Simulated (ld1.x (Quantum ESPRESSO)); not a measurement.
# A PAW potential for Sr, from input to tests

Do these settings give a usable potential? It is generated, then checked for transferability, scattering, ghosts and hardness.

Program: ld1.x (Quantum ESPRESSO) 7.5. Reference atom: PBE, scalar-relativistic, spherical and spin-unpolarised. All values are calculated.

## Step 1: Settings

The settings as typed:

```json
{
 "element": "strontium (Sr, Z = 38)",
 "type": "PAW",
 "frozen core": "[Ar] 3d10",
 "valence charge": "10",
 "reference configuration": "4s2 4p6 4d0 5s2 5p0",
 "partial waves": "4s (bound): rcut 1.75, rcutus 1.85 bohr; 5s (bound): rcut 1.75, rcutus 1.85 bohr; 4p (bound): rcut 2.30, rcutus 2.75 bohr; 5p (bound, empty): rcut 2.30, rcutus 2.75 bohr; 4d (bound, empty): rcut 2.55, rcutus 3.10 bohr; 4d channel at -0.11 Ry: rcut 2.55, rcutus 3.10 bohr",
 "local potential": "all-electron potential smoothed inside 2.90 bohr (lloc = -1)",
 "core correction": "Bessel-smoothed model core inside 1.20 bohr",
 "augmentation charge": "GAUSS, radius 1.75 bohr"
}
```

The outer shells as boxes (Hund's rule for the drawing; the calculation is spin-unpolarised):

```
[Ar] core
3d [↑↓][↑↓][↑↓][↑↓][↑↓]
4s [↑↓]
4p [↑↓][↑↓][↑↓]
4d [  ][  ][  ][  ][  ]
5s [↑↓]
5p [  ][  ][  ]
```

An earlier all-electron run gives the scale for the radii.

All-electron outer shells of the reference configuration (PBE, scalar-relativistic, ld1.x):

```csv
shell,level (eV),outermost node (bohr),outermost maximum (bohr)
3p,-256.15,0.19,0.43
3d,-128.02,–,0.38
4s,-40.90,0.59,1.19
4p,-22.82,0.61,1.33
5s,-3.53,1.65,3.72
5p,-1.28,1.96,4.83
4d,-1.28,0.65,2.12
```

## Step 2: The generation run

File Sr.in:

```
 &input
   title='Sr', zed=38., rel=1, dft='PBE', iswitch=3,
   config='[Kr] 4d0 5s2 5p0',
   nld=3, rlderiv=3.35, eminld=-5.0, emaxld=5.0, deld=0.02
 /
 &inputp
   pseudotype=3, lpaw=.true., tm=.true., lloc=-1, rcloc=2.90,
   nlcc=.true., new_core_ps=.true., rcore=1.20,
   which_augfun='GAUSS', rmatch_augfun=1.75,
   file_pseudopw='Sr.UPF', file_wfcaegen='ae.wfc', file_wfcncgen='nc.wfc', file_beta='beta', file_chi='chi', file_wfcusgen='us.wfc'
 /
6
4S  1  0   2.00   0.00  1.75  1.85  0.0
5S  2  0   2.00   0.00  1.75  1.85  0.0
4P  2  1   6.00   0.00  2.30  2.75  0.0
5P  3  1   0.00   0.00  2.30  2.75  0.0
4D  3  2   0.00   0.00  2.55  3.10  0.0
4D  3  2   0.00  -0.11  2.55  3.10  0.0
 &test
   configts(1)='4s2 4p6 4d0 5s2 5p0'
 /
```

Started as:

```console
ld1.x < Sr.in > Sr.out
```

The output, Sr.out (without the banner and most projector matrices):

```text
     Program LD1 v.7.5
     --------------------------- All-electron run ----------------------------

     Sr
     scalar relativistic calculation

     atomic number is 38.00
     dft =PBE   lsd =0 sic =0 latt =0  beta=0.20 tr2=1.0E-14
     Exchange-correlation= PBE
                           (   1   4   3   4   0   0   0)
     mesh =1221 r(mesh) = 100.72700 a.u. xmin = -7.00 dx = 0.01250
     1 Ry =  13.60569312 eV, c = 137.03599908

     n l     nl                  e(Ry)          e(Ha)          e(eV)
     1 0     1S 1( 2.00)     -1171.3786      -585.6893    -15937.4181
     2 0     2S 1( 2.00)      -158.6122       -79.3061     -2158.0285
     2 1     2P 1( 6.00)      -140.9331       -70.4665     -1917.4921
     3 0     3S 1( 2.00)       -24.5324       -12.2662      -333.7798
     3 1     3P 1( 6.00)       -18.8270        -9.4135      -256.1538
     4 0     4S 1( 2.00)        -3.0061        -1.5030       -40.9001
     4 1     4P 1( 6.00)        -1.6774        -0.8387       -22.8219
     3 2     3D 1(10.00)        -9.4090        -4.7045      -128.0157
     4 2     4D 1( 0.00)        -0.0942        -0.0471        -1.2814
     5 0     5S 1( 2.00)        -0.2592        -0.1296        -3.5260
     5 1     5P 1( 0.00)        -0.0944        -0.0472        -1.2843

     final scf error:  6.2E-15 reached in  32 iterations

     Etot =   -6358.990249 Ry,   -3179.495124 Ha,  -86518.469900 eV

     Ekin =    6521.055645 Ry,    3260.527822 Ha,   88723.481941 eV
     Encl =  -15314.343636 Ry,   -7657.171818 Ha, -208362.259894 eV
     Eh   =    2644.142363 Ry,    1322.071181 Ha,   35975.389561 eV
     Exc  =    -209.844620 Ry,    -104.922310 Ha,   -2855.081508 eV

     normalization and overlap integrals

     s(1S/1S) =  1.000000  <r> =   0.0392  <r2> =    0.0021  r(max) =   0.0257
     s(2S/2S) =  1.000000  <r> =   0.1725  <r2> =    0.0351  r(max) =   0.1459
     s(2P/2P) =  1.000000  <r> =   0.1504  <r2> =    0.0277  r(max) =   0.1165
     s(3S/3S) =  1.000000  <r> =   0.4920  <r2> =    0.2779  r(max) =   0.4382
     s(3P/3P) =  1.000000  <r> =   0.4985  <r2> =    0.2901  r(max) =   0.4328
     s(4S/4S) =  1.000000  <r> =   1.3570  <r2> =    2.0936  r(max) =   1.1911
     s(4P/4P) =  1.000000  <r> =   1.5674  <r2> =    2.8342  r(max) =   1.3330
     s(3D/3D) =  1.000000  <r> =   0.4983  <r2> =    0.3028  r(max) =   0.3772
     s(4D/4D) =  1.000000  <r> =   3.5366  <r2> =   16.3130  r(max) =   2.1168
     s(5S/5S) =  1.000000  <r> =   4.3329  <r2> =   21.4037  r(max) =   3.7151
     s(5P/5P) =  1.000000  <r> =   5.9219  <r2> =   40.4549  r(max) =   4.8303

     ------------------------ End of All-electron run ------------------------

     --------------------- Generating PAW atomic setup --------------------

      Generating local potential from pseudized AE potential:
      Matching radius rcloc =   2.9000

      Local pseudo, rcloc= 2.893 Estimated cut-off energy=     2.95 Ry

      Computing core charge for nlcc:

       r > 1.21 : true rho core
      Core charge pseudized with two Bessel functions
      Integrated core pseudo-charge :   4.70
      Wfc-us  4S rcutus= 1.845  Estimated cut-off energy=    15.29 Ry
      Wfc-us  5S rcutus= 1.845  Estimated cut-off energy=    28.21 Ry
      Wfc-us  4P rcutus= 2.752  Estimated cut-off energy=    11.36 Ry
      Wfc-us  5P rcutus= 2.752  Estimated cut-off energy=    21.37 Ry
      Wfc-us  4D rcutus= 3.119  Estimated cut-off energy=    11.60 Ry
      Wfc-us  4D rcutus= 3.119  Estimated cut-off energy=    11.55 Ry

     Required augmentation: GAUSS   radius:    1.750000
     Message from routine us2paw:
     GAUSS augmentation functions are ususally harder than BESSEL; use BESSEL instead unless you have discontinuity in local potential

     Estimated PAW energy = -260.130978 Ryd

     The PAW screened D coefficients
     1.08006     0.34805     0.00000     0.00000     0.00000     0.00000
     0.34805     0.09585     0.00000     0.00000     0.00000     0.00000
     0.00000     0.00000    -1.08154     0.01582     0.00000     0.00000
     0.00000     0.00000     0.01582    -0.18029     0.00000     0.00000
     0.00000     0.00000     0.00000     0.00000    -0.12286    -0.08616
     0.00000     0.00000     0.00000     0.00000    -0.08616    -0.06042

     The PAW descreened D coefficients (US)
    -0.93517    -0.28742     0.00000     0.00000     0.00000     0.00000
    -0.28742    -0.10778     0.00000     0.00000     0.00000     0.00000
     0.00000     0.00000     1.29746    -0.67214     0.00000     0.00000
     0.00000     0.00000    -0.67214    -0.98401     0.00000     0.00000
     0.00000     0.00000     0.00000     0.00000     0.69278     0.48003
     0.00000     0.00000     0.00000     0.00000     0.48003     0.33260

     ------------------- End of pseudopotential generation -------------------

     [... the all-electron block is printed once more ...]


     Computing logarithmic derivative in   3.34071
     Computing logarithmic derivative in   3.34071
     Computing the partial wave expansion
     R is outside the sphere for l=    0 j= 0.00
     R is outside the sphere for l=    0 j= 0.00
     R is outside the sphere for l=    1 j= 0.00
     R is outside the sphere for l=    1 j= 0.00
     R is outside the sphere for l=    2 j= 0.00
     R is outside the sphere for l=    2 j= 0.00

     ---------------------- Testing the pseudopotential ----------------------

     Sr
     scalar relativistic calculation

     atomic number is 38.00   valence charge is 10.00
     dft = SLA  PW   PBX  PBC   lsd =0 sic =0 latt =0  beta=0.20 tr2=1.0E-14
     mesh =1221 r(mesh) = 100.72700 xmin = -7.00 dx = 0.01250

     n l     nl             e AE (Ry)        e PS (Ry)    De AE-PS (Ry)
     1 0     4S   1( 2.00)       -3.00610       -3.00606       -0.00004
     2 1     4P   1( 6.00)       -1.67738       -1.67735       -0.00003
     3 2     4D   1( 0.00)       -0.09418       -0.09417       -0.00001
     2 0     5S   1( 2.00)       -0.25916       -0.25915       -0.00001
     3 1     5P   1( 0.00)       -0.09440       -0.09439       -0.00000

     eps = 9.4E-16  iter =  6

     Etot =   -6358.990249 Ry,   -3179.495124 Ha,  -86518.469900 eV
     Etotps =  -260.130975 Ry,    -130.065488 Ha,   -3539.262218 eV

     Ekin =      93.482428 Ry,      46.741214 Ha,    1271.893227 eV
     Encl =    -191.222618 Ry,     -95.611309 Ha,   -2601.716259 eV
     Ehrt =      47.453955 Ry,      23.726978 Ha,     645.643952 eV
     Ecxc =    -209.844740 Ry,    -104.922370 Ha,   -2855.083139 eV
     (Ecc =      -8.336448 Ry,      -4.168224 Ha,    -113.423152 eV)

     ---------------------- End of pseudopotential test ----------------------
```

It took 5.4 s on 1 thread, shared host. (Generation and the later configuration tests together.)

All-electron and pseudo partial waves u(r) = r·R(r), from the program's wave files:

```csv
r (bohr),4s AE,4s PS,5s AE,5s PS
0.155,0.2362,0.3112,-0.0672,-0.1110
0.310,-0.4467,0.5972,0.1286,-0.2094
0.465,-0.3837,0.8360,0.1026,-0.2845
0.620,0.0868,1.0121,-0.0397,-0.3296
0.775,0.5366,1.1178,-0.1660,-0.3422
0.930,0.8285,1.1542,-0.2326,-0.3241
1.085,0.9638,1.1296,-0.2402,-0.2800
1.240,0.9825,1.0581,-0.2029,-0.2163
1.395,0.9271,0.9563,-0.1368,-0.1396
1.550,0.8321,0.8402,-0.0557,-0.0557
1.705,0.7215,0.7224,0.0303,0.0304
1.860,0.6104,0.6104,0.1146,0.1146
2.015,0.5070,0.5070,0.1930,0.1930
2.170,0.4153,0.4153,0.2634,0.2634
2.325,0.3367,0.3367,0.3246,0.3246
2.480,0.2707,0.2707,0.3768,0.3768
2.635,0.2162,0.2162,0.4202,0.4202
2.790,0.1717,0.1717,0.4555,0.4555
2.945,0.1359,0.1359,0.4835,0.4835
3.100,0.1072,0.1072,0.5049,0.5049
3.255,0.0844,0.0844,0.5205,0.5205
3.410,0.0662,0.0662,0.5309,0.5309
3.565,0.0519,0.0519,0.5366,0.5366
3.720,0.0406,0.0406,0.5381,0.5381
3.875,0.0317,0.0317,0.5358,0.5358
4.030,0.0248,0.0248,0.5302,0.5302
```

(Part 1 of 2 ends here.)
